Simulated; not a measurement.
# BeB: one candidate structure, part 2 of 3

Where does BeB go from the start given, ScGa type (Cmcm, No. 63)?

DFT PBE, scalar-relativistic, plane waves, PAW. Earlier steps stand in the parts before.

### 3 A loose first relaxation (candidate A)

input.yaml

```yaml
crystal:
  lattice:
    - [1.4580548869, -3.6995151965, 0.0]
    - [1.4580548869, 3.6995151965, 0.0]
    - [0.0, 0.0, 2.8240297287]
  atoms:
    - { symbol: Be, position: [0.862, 0.138, 0.75] }
    - { symbol: Be, position: [0.138, 0.862, 0.25] }
    - { symbol: B, position: [0.583, 0.417, 0.75] }
    - { symbol: B, position: [0.417, 0.583, 0.25] }
basis:
  ecutwfc: 420
kpoints:
  mp_grid: { grid: [6, 6, 6] }
hamiltonian:
  xc: pbe
scf:
  occupations: { method: gaussian, width: 0.1 }
  lower_state_search: "off"
output:
  forces: true
  stress: true
  eigenvalues: true
relax:
  adjacent_minimum: "off"
  f_tol: 0.04
  max_steps: 70
  cell: { stress_tol: 0.4 }
```

Command:

```console
> dft run input.yaml --threads 1 --pin off --max-ram 2560MiB --backend cpu --events-out ev --progress --plain --runs-dir out
```

What it wrote:

```text
Warning: RAYON_NUM_THREADS=1 ignored (pool sized by the plan → 1); use --threads N
Engine: dft, x86_64-unknown-linux-gnu
Pseudopotentials: kind: paw
Pseudopotential: Be, paw, valence charge 2, recommended cutoff 420 eV (normal), Be.paw
Pseudopotential: B, paw, valence charge 3, recommended cutoff 420 eV (normal), B.paw
Functional definition: PBE
  parameter kappa = 0.804
  parameter beta = 0.06672455060314922
  exchange = pbe_x(kappa = kappa, mu = beta*pi^2/3)
  correlation = pbe_c(beta = beta)
Crystal: 4 atoms, lattice volume = 30.466 Å³
Basis set: ecut = 420 eV, 605 PW (Γ), exchange–correlation on 54×54×40 points (8 copies of the dense FFT grid, shifted against one another)
Bands: 9, of which v1, the nominal top of the filled ones, is band 5 counted from 1 (4 counted from 0)
Symmetry: 8 space group operations
Space group: Cmcm (ITA 63), of the structure as read, at distance tolerance 3.1e-5 Å
k-points: 52 of 216
Non-local potential: Be, projectors of the file, l = 0: 2, l = 1: 2, l = 2: 1
Non-local potential: B, projectors of the file, l = 0: 2, l = 1: 2, l = 2: 1
PAW form: soft (Blöchl's): semilocal exchange-correlation on the pseudo side does not see the compensation charge
PAW one-centre angular grid: Be, 110 points (default); XC on 64 Gauss nodes
PAW one-centre angular grid: B, 110 points (default); XC on 64 Gauss nodes
Initial density: superposition of atomic densities (neutral atoms: chi_scale 0, normalization atom), corrected by the library's trained network
Initial wavefunctions: pseudopotential atomic-orbital guess
Functional: x = pbe(κ = 0.804, μ = 0.2195149727645171), c = pbe(β = 0.06672455060314922)
SCF iter   1: F=—  HF=-496.189371 eV  |F-HF|=—  |Δ(HF+E_count)|=         —  Δρ=2.62e-3  dr2=1.59e-3  ethr=1.77e-3  ⟨swp⟩=5.0  Hψ=3279  notcnv=0
preconditioner: auto → none  [insulator: Δε(μ)=0.159 eV  Ē_g=10.472 eV  σ=0.100 eV  W_gap=0.74  n_scr=4 (ndim 8)  ℏωp=21.3 eV  f_vac=0.000  D(μ)=0.59/eV (n_scr^D=2)  ε∞_Penn≈5.1]
SCF iter   2: F=—  HF=-496.189256 eV  |F-HF|=—  |Δ(HF+E_count)|=   1.15e-4  Δρ=1.21e-3  dr2=2.52e-4  ethr=1.59e-5  ⟨swp⟩=1.5  Hψ=923  notcnv=0
SCF iter   3: F=—  HF=-496.189262 eV  |F-HF|=—  |Δ(HF+E_count)|=   6.05e-6  Δρ=2.72e-4  dr2=2.50e-5  ethr=2.52e-6  ⟨swp⟩=2.0  Hψ=633  notcnv=0
SCF iter   4: F=—  HF=-496.189285 eV  |F-HF|=—  |Δ(HF+E_count)|=   2.31e-5  Δρ=4.69e-5  dr2=2.73e-7  ethr=2.50e-7  ⟨swp⟩=2.5  Hψ=667  notcnv=0
iter 5 did not close the SCF: its close was put off for the readings that it lacked (scf_convergence_deferred on its scf_iter line)
SCF iter   5: F=-496.189286 eV  HF=-496.189286 eV  |F-HF|=1.67e-8  |Δ(HF+E_count)|=   1.74e-7  Δρ=1.44e-5  dr2=2.54e-8  ethr=2.73e-9  ⟨swp⟩=2.1  Hψ=670  notcnv=0
SCF iter   6: F=-496.189286 eV  HF=-496.189286 eV  |F-HF|=9.27e-12  |Δ(HF+E_count)|=   1.80e-8  Δρ=4.08e-7  dr2=2.63e-11  ethr=2.54e-10  ⟨swp⟩=1.8  Hψ=1541  notcnv=0
SCF 1 converged in 6 iterations: F = -496.189286 eV  dr2 = 2.63e-11
relax step   1: F+E_penalty+E_count = -496.18928561 eV  Δ(F+E_penalty+E_count) = +0.000e0 eV  max|allowed force component| = 2.848e0 eV/Å  Δτ_max = 0.0000 Å  P = -8.685 GPa  Ω = 30.466 Å³  (6 SCF iters, dr2 threshold 1.00e-7 eV, accepted)
Crystal: 4 atoms, lattice volume = 29.930 Å³
Basis set: ecut = 420 eV, 575 PW (Γ), exchange–correlation on 54×54×40 points (8 copies of the dense FFT grid, shifted against one another)
Initial density: handed on by an earlier stage of this run
Initial wavefunctions: those handed on with the density
iter 1 solved again at ethr=8.72e-4 eV; its pass at ethr=3.10e-3 eV (dr2=8.72e-2 eV) is discarded
SCF iter   1: F=—  HF=-496.829834 eV  |F-HF|=—  |Δ(HF+E_count)|=         —  Δρ=1.51e-2  dr2=8.81e-2  ethr=8.72e-4  ⟨swp⟩=1.0  Hψ=4144  notcnv=0
preconditioner: auto → none  [metal: Δε(μ)=0.074 eV  Ē_g=10.887 eV  σ=0.100 eV  W_gap=0.39  n_scr=4 (ndim 8)  ℏωp=21.5 eV  f_vac=0.000  D(μ)=1.06/eV (n_scr^D=8)]
SCF iter   2: F=—  HF=-496.799774 eV  |F-HF|=—  |Δ(HF+E_count)|=   3.01e-2  Δρ=4.84e-3  dr2=4.76e-3  ethr=8.72e-4  ⟨swp⟩=2.3  Hψ=889  notcnv=0
SCF iter   3: F=—  HF=-496.799004 eV  |F-HF|=—  |Δ(HF+E_count)|=   7.70e-4  Δρ=1.91e-3  dr2=6.28e-4  ethr=4.76e-5  ⟨swp⟩=1.1  Hψ=637  notcnv=0
SCF iter   4: F=—  HF=-496.798948 eV  |F-HF|=—  |Δ(HF+E_count)|=   5.56e-5  Δρ=2.21e-4  dr2=7.80e-6  ethr=6.28e-6  ⟨swp⟩=1.0  Hψ=469  notcnv=0
SCF iter   5: F=—  HF=-496.799027 eV  |F-HF|=—  |Δ(HF+E_count)|=   7.88e-5  Δρ=4.19e-5  dr2=2.32e-7  ethr=4.00e-9  ⟨swp⟩=6.1  Hψ=2593  notcnv=0
SCF iter   6: F=-496.799027 eV  HF=-496.799027 eV  |F-HF|=8.96e-10  |Δ(HF+E_count)|=   6.27e-8  Δρ=4.22e-6  dr2=2.19e-9  ethr=2.32e-9  ⟨swp⟩=2.0  Hψ=1576  notcnv=0
SCF 2 converged in 6 iterations: F = -496.799027 eV  dr2 = 2.19e-9
relax step   2: F+E_penalty+E_count = -496.79902685 eV  Δ(F+E_penalty+E_count) = -6.097e-1 eV  max|allowed force component| = 1.806e0 eV/Å  Δτ_max = 0.0727 Å  P = -6.619 GPa  Ω = 29.930 Å³  energy of the carried Pulay correction = +5.114e-4 eV  (6 SCF iters, dr2 threshold 4.00e-7 eV, accepted)
Crystal: 4 atoms, lattice volume = 28.676 Å³
Basis set: ecut = 420 eV, 551 PW (Γ), exchange–correlation on 54×54×40 points (8 copies of the dense FFT grid, shifted against one another)
iter 1 solved again at ethr=2.05e-3 eV; its pass at ethr=3.10e-3 eV (dr2=2.05e-1 eV) is discarded
SCF iter   1: F=—  HF=-497.143456 eV  |F-HF|=—  |Δ(HF+E_count)|=         —  Δρ=2.12e-2  dr2=2.11e-1  ethr=2.05e-3  ⟨swp⟩=1.0  Hψ=4262  notcnv=0
preconditioner: auto → none  [insulator: Δε(μ)=0.108 eV  Ē_g=11.489 eV  σ=0.100 eV  W_gap=0.52  n_scr=4 (ndim 8)  ℏωp=21.9 eV  f_vac=0.000  D(μ)=0.28/eV (n_scr^D=0)  ε∞_Penn≈4.6]
SCF iter   2: F=—  HF=-497.064331 eV  |F-HF|=—  |Δ(HF+E_count)|=   7.91e-2  Δρ=4.24e-3  dr2=2.95e-3  ethr=2.05e-3  ⟨swp⟩=2.1  Hψ=884  notcnv=0
SCF iter   3: F=—  HF=-497.063990 eV  |F-HF|=—  |Δ(HF+E_count)|=   3.41e-4  Δρ=2.03e-3  dr2=5.13e-4  ethr=2.95e-5  ⟨swp⟩=1.2  Hψ=859  notcnv=0
SCF iter   4: F=—  HF=-497.063992 eV  |F-HF|=—  |Δ(HF+E_count)|=   2.18e-6  Δρ=4.31e-4  dr2=2.23e-5  ethr=5.13e-6  ⟨swp⟩=1.0  Hψ=459  notcnv=0
SCF iter   5: F=—  HF=-497.064006 eV  |F-HF|=—  |Δ(HF+E_count)|=   1.44e-5  Δρ=4.45e-5  dr2=2.15e-7  ethr=4.00e-9  ⟨swp⟩=3.8  Hψ=1986  notcnv=0
SCF iter   6: F=-497.064006 eV  HF=-497.064006 eV  |F-HF|=3.14e-10  |Δ(HF+E_count)|=   5.27e-8  Δρ=3.22e-6  dr2=1.28e-9  ethr=2.15e-9  ⟨swp⟩=2.0  Hψ=1407  notcnv=0
SCF 3 converged in 6 iterations: F = -497.064006 eV  dr2 = 1.28e-9
relax step   3: F+E_penalty+E_count = -497.06400637 eV  Δ(F+E_penalty+E_count) = -2.650e-1 eV  max|allowed force component| = 3.460e-1 eV/Å  Δτ_max = 0.0982 Å  P = +6.024 GPa  Ω = 28.676 Å³  energy of the carried Pulay correction = +1.743e-3 eV  (6 SCF iters, dr2 threshold 4.00e-7 eV, accepted)
Crystal: 4 atoms, lattice volume = 29.857 Å³
Basis set: ecut = 420 eV, 571 PW (Γ), exchange–correlation on 54×54×40 points (8 copies of the dense FFT grid, shifted against one another)
iter 1 solved again at ethr=1.73e-4 eV; its pass at ethr=3.10e-3 eV (dr2=1.73e-2 eV) is discarded
SCF iter   1: F=—  HF=-497.099624 eV  |F-HF|=—  |Δ(HF+E_count)|=         —  Δρ=6.34e-3  dr2=1.75e-2  ethr=1.73e-4  ⟨swp⟩=1.0  Hψ=3905  notcnv=0
preconditioner: auto → none  [insulator: Δε(μ)=0.123 eV  Ē_g=11.074 eV  σ=0.100 eV  W_gap=0.58  n_scr=8 (ndim 8)  ℏωp=21.5 eV  f_vac=0.000  D(μ)=0.64/eV (n_scr^D=2)  ε∞_Penn≈4.8]
SCF iter   2: F=—  HF=-497.093161 eV  |F-HF|=—  |Δ(HF+E_count)|=   6.46e-3  Δρ=1.23e-3  dr2=3.14e-4  ethr=1.73e-4  ⟨swp⟩=2.2  Hψ=705  notcnv=0
SCF iter   3: F=—  HF=-497.093131 eV  |F-HF|=—  |Δ(HF+E_count)|=   2.96e-5  Δρ=5.39e-4  dr2=4.07e-5  ethr=3.14e-6  ⟨swp⟩=2.1  Hψ=672  notcnv=0
SCF iter   4: F=—  HF=-497.093125 eV  |F-HF|=—  |Δ(HF+E_count)|=   6.35e-6  Δρ=9.08e-5  dr2=1.14e-6  ethr=4.07e-7  ⟨swp⟩=1.3  Hψ=517  notcnv=0
SCF iter   5: F=-497.093125 eV  HF=-497.093125 eV  |F-HF|=2.45e-9  |Δ(HF+E_count)|=   1.36e-7  Δρ=8.13e-6  dr2=1.03e-8  ethr=4.00e-9  ⟨swp⟩=5.3  Hψ=2590  notcnv=0
SCF 4 converged in 5 iterations: F = -497.093125 eV  dr2 = 1.03e-8
relax step   4: F+E_penalty+E_count = -497.09312484 eV  Δ(F+E_penalty+E_count) = -2.912e-2 eV  max|allowed force component| = 1.462e-1 eV/Å  Δτ_max = 0.0259 Å  P = -1.662 GPa  Ω = 29.857 Å³  energy of the carried Pulay correction = +5.815e-4 eV  (5 SCF iters, dr2 threshold 4.00e-7 eV, accepted)
Crystal: 4 atoms, lattice volume = 29.631 Å³
Basis set: ecut = 420 eV, 559 PW (Γ), exchange–correlation on 54×54×40 points (8 copies of the dense FFT grid, shifted against one another)
iter 1 solved again at ethr=7.09e-6 eV; its pass at ethr=3.10e-3 eV (dr2=7.09e-4 eV) is discarded
SCF iter   1: F=—  HF=-497.097589 eV  |F-HF|=—  |Δ(HF+E_count)|=         —  Δρ=1.18e-3  dr2=7.35e-4  ethr=7.09e-6  ⟨swp⟩=2.6  Hψ=3812  notcnv=0
preconditioner: auto → none  [metal: Δε(μ)=0.045 eV  Ē_g=11.170 eV  σ=0.100 eV  W_gap=0.25  n_scr=8 (ndim 8)  ℏωp=21.6 eV  f_vac=0.000  D(μ)=0.72/eV (n_scr^D=2)]
SCF iter   2: F=—  HF=-497.097306 eV  |F-HF|=—  |Δ(HF+E_count)|=   2.83e-4  Δρ=2.98e-4  dr2=1.74e-5  ethr=7.09e-6  ⟨swp⟩=2.5  Hψ=697  notcnv=0
SCF iter   3: F=—  HF=-497.097348 eV  |F-HF|=—  |Δ(HF+E_count)|=   4.16e-5  Δρ=1.16e-4  dr2=1.81e-6  ethr=1.74e-7  ⟨swp⟩=2.2  Hψ=703  notcnv=0
SCF iter   4: F=-497.097347 eV  HF=-497.097347 eV  |F-HF|=1.79e-9  |Δ(HF+E_count)|=   1.69e-7  Δρ=2.71e-5  dr2=8.92e-8  ethr=4.00e-9  ⟨swp⟩=5.2  Hψ=2556  notcnv=0
SCF 5 converged in 4 iterations: F = -497.097347 eV  dr2 = 8.92e-8
relax step   5: F+E_penalty+E_count = -497.09734740 eV  Δ(F+E_penalty+E_count) = -4.223e-3 eV  max|allowed force component| = 6.907e-2 eV/Å  Δτ_max = 0.0114 Å  P = -0.377 GPa  Ω = 29.631 Å³  energy of the carried Pulay correction = +8.003e-4 eV  (4 SCF iters, dr2 threshold 4.00e-7 eV, accepted)
Crystal: 4 atoms, lattice volume = 29.539 Å³
iter 1 solved again at ethr=7.32e-6 eV; its pass at ethr=3.10e-3 eV (dr2=7.32e-4 eV) is discarded
SCF iter   1: F=—  HF=-497.098525 eV  |F-HF|=—  |Δ(HF+E_count)|=         —  Δρ=1.40e-3  dr2=7.77e-4  ethr=7.32e-6  ⟨swp⟩=2.5  Hψ=3792  notcnv=0
preconditioner: auto → none  [metal: Δε(μ)=0.061 eV  Ē_g=11.201 eV  σ=0.100 eV  W_gap=0.32  n_scr=8 (ndim 8)  ℏωp=21.6 eV  f_vac=0.000  D(μ)=0.65/eV (n_scr^D=2)]
SCF iter   2: F=—  HF=-497.098232 eV  |F-HF|=—  |Δ(HF+E_count)|=   2.93e-4  Δρ=3.96e-4  dr2=3.31e-5  ethr=7.32e-6  ⟨swp⟩=2.3  Hψ=719  notcnv=0
SCF iter   3: F=—  HF=-497.098277 eV  |F-HF|=—  |Δ(HF+E_count)|=   4.45e-5  Δρ=1.14e-4  dr2=1.81e-6  ethr=3.31e-7  ⟨swp⟩=2.0  Hψ=693  notcnv=0
SCF iter   4: F=-497.098277 eV  HF=-497.098277 eV  |F-HF|=3.03e-9  |Δ(HF+E_count)|=   8.59e-8  Δρ=6.36e-6  dr2=9.23e-9  ethr=4.00e-9  ⟨swp⟩=5.2  Hψ=2539  notcnv=0
SCF 6 converged in 4 iterations: F = -497.098277 eV  dr2 = 9.23e-9
relax step   6: F+E_penalty+E_count = -497.09827669 eV  Δ(F+E_penalty+E_count) = -9.293e-4 eV  max|allowed force component| = 2.228e-2 eV/Å  Δτ_max = 0.0108 Å  P = +0.059 GPa  Ω = 29.539 Å³  energy of the carried Pulay correction = +8.899e-4 eV  (4 SCF iters, dr2 threshold 4.00e-7 eV, accepted)
Crystal: 4 atoms, lattice volume = 29.562 Å³
iter 1 solved again at ethr=1.13e-6 eV; its pass at ethr=3.10e-3 eV (dr2=1.13e-4 eV) is discarded
SCF iter   1: F=—  HF=-497.098388 eV  |F-HF|=—  |Δ(HF+E_count)|=         —  Δρ=5.23e-4  dr2=1.17e-4  ethr=1.13e-6  ⟨swp⟩=2.6  Hψ=3698  notcnv=0
preconditioner: auto → none  [insulator: Δε(μ)=0.113 eV  Ē_g=11.205 eV  σ=0.100 eV  W_gap=0.51  n_scr=8 (ndim 8)  ℏωp=21.6 eV  f_vac=0.000  D(μ)=0.53/eV (n_scr^D=0)  ε∞_Penn≈4.7]
SCF iter   2: F=—  HF=-497.098395 eV  |F-HF|=—  |Δ(HF+E_count)|=   6.25e-6  Δρ=1.54e-4  dr2=4.60e-6  ethr=1.13e-6  ⟨swp⟩=2.5  Hψ=707  notcnv=0
SCF iter   3: F=-497.098394 eV  HF=-497.098394 eV  |F-HF|=7.94e-8  |Δ(HF+E_count)|=   4.97e-7  Δρ=5.15e-5  dr2=3.18e-7  ethr=4.00e-9  ⟨swp⟩=5.6  Hψ=2604  notcnv=0
SCF 7 converged in 3 iterations: F = -497.098394 eV  dr2 = 3.18e-7
relax step   7: F+E_penalty+E_count = -497.09839431 eV  Δ(F+E_penalty+E_count) = -1.176e-4 eV  max|allowed force component| = 1.548e-2 eV/Å  Δτ_max = 0.0045 Å  P = +0.078 GPa  Ω = 29.562 Å³  energy of the carried Pulay correction = +8.677e-4 eV  (3 SCF iters, dr2 threshold 4.00e-7 eV, accepted)
Basis set: ecut = 420 eV, 559 PW (Γ), exchange–correlation on 50×50×40 points (8 copies of the dense FFT grid, shifted against one another)
Initial wavefunctions: pseudopotential atomic-orbital guess (no wavefunctions were taken with the density)
iter 1 solved again at ethr=2.95e-8 eV; its pass at ethr=3.10e-3 eV (dr2=2.95e-6 eV) is discarded
SCF iter   1: F=—  HF=-497.099420 eV  |F-HF|=—  |Δ(HF+E_count)|=         —  Δρ=2.18e-4  dr2=1.50e-6  ethr=2.95e-8  ⟨swp⟩=3.1  Hψ=4648  notcnv=0
preconditioner: auto → none  [metal: Δε(μ)=0.108 eV  Ē_g=11.204 eV  σ=0.100 eV  W_gap=0.49  n_scr=8 (ndim 8)  ℏωp=21.6 eV  f_vac=0.000  D(μ)=0.54/eV (n_scr^D=0)]
SCF iter   2: F=—  HF=-497.099459 eV  |F-HF|=—  |Δ(HF+E_count)|=   3.90e-5  Δρ=1.11e-4  dr2=3.84e-7  ethr=1.50e-8  ⟨swp⟩=2.0  Hψ=714  notcnv=0
SCF iter   3: F=—  HF=-497.099462 eV  |F-HF|=—  |Δ(HF+E_count)|=   2.54e-6  Δρ=4.63e-6  dr2=9.59e-9  ethr=3.84e-9  ⟨swp⟩=2.0  Hψ=718  notcnv=0
SCF iter   4: F=-497.099462 eV  HF=-497.099462 eV  |F-HF|=5.56e-11  |Δ(HF+E_count)|=   2.85e-9  Δρ=9.78e-7  dr2=1.02e-10  ethr=2.56e-11  ⟨swp⟩=4.1  Hψ=1484  notcnv=0
SCF 8 converged in 4 iterations: F = -497.099462 eV  dr2 = 1.02e-10
relax step   8: F+E_penalty+E_count = -497.09946153 eV  Δ(F+E_penalty+E_count) = -1.067e-3 eV  max|allowed force component| = 1.580e-2 eV/Å  Δτ_max = 0.0000 Å  P = +0.134 GPa  Ω = 29.562 Å³  stress off target by 4.75e-1 GPa  SCF on the basis re-selected at this cell (its energy is not comparable with the rows above)  (4 SCF iters)
basis re-selected at this cell: Δ(F+E_penalty+E_count) = -1.067e-3 eV, ΔP = +0.056 GPa vs the last step (what re-selecting the basis moved, of the pressure what is left beyond the Pulay correction that the steps carried, after the strain that the cell walked since its last selection, with what the two solves' SCF thresholds leave and, on support functions, any second-order correction that the steps lacked; it is no measure of the basis error at this ecutwfc). The dense FFT grid was sized anew with the basis: this SCF ran on 25×25×20 points, the steps before it on 27×27×20, so part of this shift can come from that change (see relax.cell in the input reference). This SCF's stress stands 4.75e-1 GPa from its target on what of the cell is left free (relax.cell.stress_tol is 4.00e-1 GPa) and its largest allowed force component is 1.58e-2 eV/Å (relax.f_tol is 4.00e-2 eV/Å): not within both, so this SCF does not close the relaxation
Crystal: 4 atoms, lattice volume = 29.579 Å³
iter 1 solved again at ethr=2.79e-7 eV; its pass at ethr=3.10e-3 eV (dr2=2.79e-5 eV) is discarded
SCF iter   1: F=—  HF=-497.099477 eV  |F-HF|=—  |Δ(HF+E_count)|=         —  Δρ=2.39e-4  dr2=2.89e-5  ethr=2.79e-7  ⟨swp⟩=2.6  Hψ=3678  notcnv=0
preconditioner: auto → none  [metal: Δε(μ)=0.076 eV  Ē_g=11.196 eV  σ=0.100 eV  W_gap=0.38  n_scr=8 (ndim 8)  ℏωp=21.6 eV  f_vac=0.000  D(μ)=0.61/eV (n_scr^D=2)]
SCF iter   2: F=—  HF=-497.099494 eV  |F-HF|=—  |Δ(HF+E_count)|=   1.72e-5  Δρ=6.09e-5  dr2=8.60e-7  ethr=2.79e-7  ⟨swp⟩=2.5  Hψ=712  notcnv=0
SCF iter   3: F=-497.099494 eV  HF=-497.099494 eV  |F-HF|=1.12e-8  |Δ(HF+E_count)|=   1.66e-7  Δρ=2.01e-5  dr2=5.00e-8  ethr=4.00e-9  ⟨swp⟩=5.2  Hψ=2565  notcnv=0
SCF 9 converged in 3 iterations: F = -497.099494 eV  dr2 = 5.00e-8
relax step   9: F+E_penalty+E_count = -497.09949421 eV  Δ(F+E_penalty+E_count) = -3.269e-5 eV  max|allowed force component| = 4.850e-3 eV/Å  Δτ_max = 0.0026 Å  P = -0.002 GPa  Ω = 29.579 Å³  energy of the carried Pulay correction = -2.399e-5 eV  (3 SCF iters, dr2 threshold 4.00e-7 eV, accepted)
iter 1 solved again at ethr=1.13e-8 eV; its pass at ethr=3.10e-3 eV (dr2=1.13e-6 eV) is discarded
SCF iter   1: F=—  HF=-497.099473 eV  |F-HF|=—  |Δ(HF+E_count)|=         —  Δρ=2.08e-5  dr2=5.23e-8  ethr=1.13e-8  ⟨swp⟩=3.1  Hψ=4719  notcnv=0
preconditioner: auto → none  [metal: Δε(μ)=0.079 eV  Ē_g=11.196 eV  σ=0.100 eV  W_gap=0.40  n_scr=8 (ndim 8)  ℏωp=21.6 eV  f_vac=0.000  D(μ)=0.61/eV (n_scr^D=2)]
SCF iter   2: F=—  HF=-497.099502 eV  |F-HF|=—  |Δ(HF+E_count)|=   2.85e-5  Δρ=1.00e-5  dr2=1.09e-8  ethr=5.23e-10  ⟨swp⟩=2.6  Hψ=706  notcnv=0
SCF iter   3: F=-497.099502 eV  HF=-497.099502 eV  |F-HF|=1.77e-10  |Δ(HF+E_count)|=   7.06e-9  Δρ=1.20e-6  dr2=3.94e-10  ethr=2.56e-11  ⟨swp⟩=4.6  Hψ=1882  notcnv=0
SCF 10 converged in 3 iterations: F = -497.099502 eV  dr2 = 3.94e-10
relax step  10: F+E_penalty+E_count = -497.09950166 eV  Δ(F+E_penalty+E_count) = -7.452e-6 eV  max|allowed force component| = 4.857e-3 eV/Å  Δτ_max = 0.0000 Å  P = -0.002 GPa  Ω = 29.579 Å³  stress off target by 6.48e-2 GPa  SCF on the basis re-selected at this cell (its energy is not comparable with the rows above)  (3 SCF iters)
basis re-selected at this cell: Δ(F+E_penalty+E_count) = -7.452e-6 eV, ΔP = +0.000 GPa vs the last step (what re-selecting the basis moved, of the pressure what is left beyond the Pulay correction that the steps carried, after the strain that the cell walked since its last selection, with what the two solves' SCF thresholds leave and, on support functions, any second-order correction that the steps lacked; it is no measure of the basis error at this ecutwfc). This SCF's stress stands 6.48e-2 GPa from its target on what of the cell is left free (relax.cell.stress_tol is 4.00e-1 GPa) and its largest allowed force component is 4.86e-3 eV/Å (relax.f_tol is 4.00e-2 eV/Å): within both
SCF converged after 3 iterations
Free energy (F): -497.099502 eV
Harris-Foulkes:  -497.099502 eV  (|F-HF|=1.77e-10)
Internal energy: -497.096476 eV  (E = F + TS)
E sigma→0 (E₀):  -497.097989 eV
Entropy (-TS):   -0.003025 eV (-0.756 meV/atom)
Fermi energy:    8.727662 eV
--- Per-component energies (eV) ---
  E_band       = 31.153192
  E_kinetic    = 140.190300
  E_local      = -47.377190  (includes V_loc(G=0)·N_el)
  E_nonlocal   = 31.985154
  E_hartree    = 16.549736
  E_xc         = -104.332404
  E_vxc        = -118.615445  (∫ρ·V_xc dr)
  E_paw        = -276.265151  (= ΣΔE_a)
  E_vpaw       = -8.129217  (= ΣTr[D̂ρ^β])
  E_aug_tail   = -0.000007  (compensation charges beyond the density's cutoff)
  E_ewald      = -257.846916
  E_smearing   = -0.003025  (= −TS)
  E_closure    = -0.000000  (closes the sum)
  Σ components = -497.099502   (vs F -497.099502, Δ=0.00e0)
--- Forces (eV/Å), atoms counted from 1 ---
  atom   1  Be     0.00000000    -0.00485698     0.00000000
  atom   2  Be     0.00000000     0.00485698     0.00000000
  atom   3  B      0.00000000     0.00260039     0.00000000
  atom   4  B      0.00000000    -0.00260039     0.00000000
  max |Σ_I F_I| component: 0.00e0 eV/Å
--- Stress (GPa, compression-positive) ---
        0.029192       0.000000      -0.000000
        0.000000      -0.064799       0.000000
       -0.000000       0.000000       0.029852
  P = ⅓ Tr σ = -0.0019 GPa (-0.019 kbar)
--- Band table (eV; the first three rows and the last of 52) ---
  k-point 0: bands = ["-4.9726", "5.3162", "5.4594", "6.3703", "6.8233", "11.9364", "13.1574", "13.3657", "17.1686"]
  k-point 1: bands = ["-4.6083", "3.6523", "5.6200", "6.5325", "7.2790", "12.3747", "13.1636", "15.2605", "16.7657"]
  k-point 2: bands = ["-3.5164", "0.7685", "6.3725", "6.8895", "8.6364", "12.7445", "13.2879", "14.4780", "14.6322"]
  k-point 51: bands = ["-0.4812", "-0.4812", "3.0687", "3.0687", "9.5467", "9.5467", "15.0889", "15.0889", "20.4193"]
--- Relaxed structure (8 steps of the walk, 8 accepted, 2 SCFs on fresh bases) ---
  F+E_penalty+E_count = -497.09950166 eV   max|allowed force component| = 4.857e-3 eV/Å   (the final SCF, on the basis selected at the relaxed cell)
  cell:  # Å, volume = 29.5787 Å³
    - [1.5216961573988774, -3.3196722317447334, 1.354691648423127e-17]
    - [1.5216961573988774, 3.3196722317447334, -1.3546916484231261e-17]
    - [9.708421845392987e-33, -1.0341056287558674e-17, 2.9276954400610946]
  atoms:
    - { symbol: Be, position: [0.8625312269667205, 0.13746877303327942, 0.7499999999999998] }
    - { symbol: Be, position: [0.13746877303327942, 0.8625312269667205, 0.24999999999999994] }
    - { symbol: B, position: [0.5622370482767629, 0.4377629517232368, 0.7499999999999998] }
    - { symbol: B, position: [0.4377629517232368, 0.5622370482767629, 0.24999999999999994] }
```

Run time: 6.7 s. Hardware: 1 thread of Intel Xeon 6975P-C (Granite Rapids), shared host; peak memory 0.35 GiB.

The steps of the relaxation:

| step | E - E(step 1) (eV/cell) | largest force component (eV/Å) | pressure (GPa) | volume (Å³) |
| --- | --- | --- | --- | --- |
| 1 | 0.0000 | 2.8478 | -8.69 | 30.47 |
| 2 | -0.6097 | 1.8058 | -6.62 | 29.93 |
| 3 | -0.8747 | 0.3460 | 6.02 | 28.68 |
| 4 | -0.9038 | 0.1462 | -1.66 | 29.86 |
| 5 | -0.9081 | 0.0691 | -0.38 | 29.63 |
| 6 | -0.9090 | 0.0223 | 0.06 | 29.54 |
| 7 | -0.9091 | 0.0155 | 0.08 | 29.56 |
| 8 | -0.9102 | 0.0158 | 0.13 | 29.56 |
| 9 | -0.9102 | 0.0049 | 0.00 | 29.58 |
| 10 | -0.9102 | 0.0049 | 0.00 | 29.58 |

Step 1 is the start. Steps 8, 10 each repeat the geometry before them on a plane-wave basis chosen anew, so the energy can jump there without any move.

Lengths and angles in the start's conventional setting:

|  | before | after | change |
| --- | --- | --- | --- |
| a (Å) | 2.916 | 3.043 | +4.4 % |
| b (Å) | 7.399 | 6.639 | -10.3 % |
| c (Å) | 2.824 | 2.928 | +3.7 % |
| volume (Å³/atom) | 7.62 | 7.39 | -2.9 % |
| shortest distance (Å) | 1.871 | 1.681 | -10.2 % |
| space group (0.01 Å) | Cmcm | Cmcm | same |

The run keeps the 8 symmetry operations of the start, so it could not have lowered the symmetry.

(Continued in part 3 of 3.)
